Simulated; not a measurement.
**B3O2: one candidate structure**

Aim: relax B3O2 from this start, anti-corundum type (R-3c, No. 167), and see where it ends.

Computed with an electronic-structure code (DFT PBE, scalar-relativistic, plane waves, PAW, unless a step's input says otherwise).

3 further runs of the same task are left out: 3 set aside as unsound or not needed.

**1. Starting point**

Symmetry: R-3c, No. 167, trigonal system. Conventional cell: a = 4.468 Å, b = 4.468 Å, c = 12.198 Å, α = 90.00°, β = 90.00°, γ = 120.00°. B (site symmetry 2) has 4 O at 1.74 to 1.85 Å as nearest neighbours. Around O (site symmetry 3) lie 6 B at 1.74 to 1.85 Å.

As a file:

```
CELL_PARAMETERS angstrom
2.23382 1.28969 4.06588
-2.23382 1.28969 4.06588
0.00000 -2.57939 4.06588
ATOMIC_POSITIONS crystal
B 0.05625 0.44375 0.75000
B 0.75000 0.05625 0.44375
B 0.44375 0.75000 0.05625
B 0.94375 0.55625 0.25000
B 0.25000 0.94375 0.55625
B 0.55625 0.25000 0.94375
O 0.85218 0.85218 0.85218
O 0.64782 0.64782 0.64782
O 0.14782 0.14782 0.14782
O 0.35218 0.35218 0.35218
```

This is candidate A: anti-corundum type (R-3c, No. 167).

**2. Probe: one point at the start (candidate A)**

input.yaml reads:

```yaml
crystal:
  lattice:
    - [2.2338152112, 1.2896938135, 4.0658791377]
    - [-2.2338152112, 1.2896938135, 4.0658791377]
    - [0.0, -2.5793876271, 4.0658791377]
  atoms:
    - { symbol: B, position: [0.05625, 0.44375, 0.75] }
    - { symbol: B, position: [0.75, 0.05625, 0.44375] }
    - { symbol: B, position: [0.44375, 0.75, 0.05625] }
    - { symbol: B, position: [0.94375, 0.55625, 0.25] }
    - { symbol: B, position: [0.25, 0.94375, 0.55625] }
    - { symbol: B, position: [0.55625, 0.25, 0.94375] }
    - { symbol: O, position: [0.85218, 0.85218, 0.85218] }
    - { symbol: O, position: [0.64782, 0.64782, 0.64782] }
    - { symbol: O, position: [0.14782, 0.14782, 0.14782] }
    - { symbol: O, position: [0.35218, 0.35218, 0.35218] }
basis:
  ecutwfc: 420
kpoints:
  mp_grid: { grid: [6, 6, 6] }
hamiltonian:
  xc: pbe
scf:
  occupations: { method: gaussian, width: 0.1 }
  lower_state_search: "off"
output:
  forces: true
  stress: true
  eigenvalues: true
```

On the command line:

```console
$ dft run input.yaml --threads 1 --pin off --max-ram 2560MiB --backend cpu --events-out ev --progress --plain --runs-dir out
```

The log of the run (excerpt; [...] marks lines left out):

```text
Warning: RAYON_NUM_THREADS=1 ignored (pool sized by the plan → 1); use --threads N
[...]
Pseudopotentials: kind: paw
Pseudopotential: B, paw, valence charge 3, recommended cutoff 420 eV (normal), B.paw
Pseudopotential: O, paw, valence charge 6, recommended cutoff 420 eV (normal), O.paw
Functional definition: PBE
[...]
Crystal: 10 atoms, lattice volume = 70.281 Å³
Basis set: ecut = 420 eV, 1363 PW (Γ), exchange–correlation on 72×72×72 points (8 copies of the dense FFT grid, shifted against one another)
Bands: 31, of which v1, the nominal top of the filled ones, is band 21 counted from 1 (20 counted from 0)
Symmetry: 12 space group operations
Space group: R-3c (ITA 167), of the structure as read, at distance tolerance 4.1e-5 Å
[...]
Entropy (-TS):   -0.011438 eV (-1.144 meV/atom)
Fermi energy:    12.014707 eV
[...]
--- Forces (eV/Å), atoms counted from 1 ---
  atom   1  B      1.82623710     0.00000000     0.00000000
  atom   2  B     -0.91311855     1.58156773     0.00000000
  atom   3  B     -0.91311855    -1.58156773    -0.00000000
  atom   4  B     -1.82623710     0.00000000     0.00000000
  atom   5  B      0.91311855    -1.58156773    -0.00000000
  atom   6  B      0.91311855     1.58156773     0.00000000
  atom   7  O      0.00000000    -0.00000000     1.30158485
  atom   8  O      0.00000000     0.00000000    -1.30158485
[...]
--- Stress (GPa, compression-positive) ---
       27.890427       0.000000       0.000000
        0.000000      27.890427      -0.000000
        0.000000      -0.000000      37.327749
  P = ⅓ Tr σ = 31.0362 GPa (310.362 kbar)
--- Band table (eV; the first three rows and the last of 32) ---
[...]
```

It took 2 s on 1 thread of Intel Xeon 6975P-C (Granite Rapids), shared host; peak memory 0.4 GiB.

From the probe: pressure 31.0 GPa, largest force 1.83 eV/Å, gap on this mesh none (metal). Stress or forces are large, so a loose relaxation on a coarse mesh comes first.

[end of part 1 of 3]
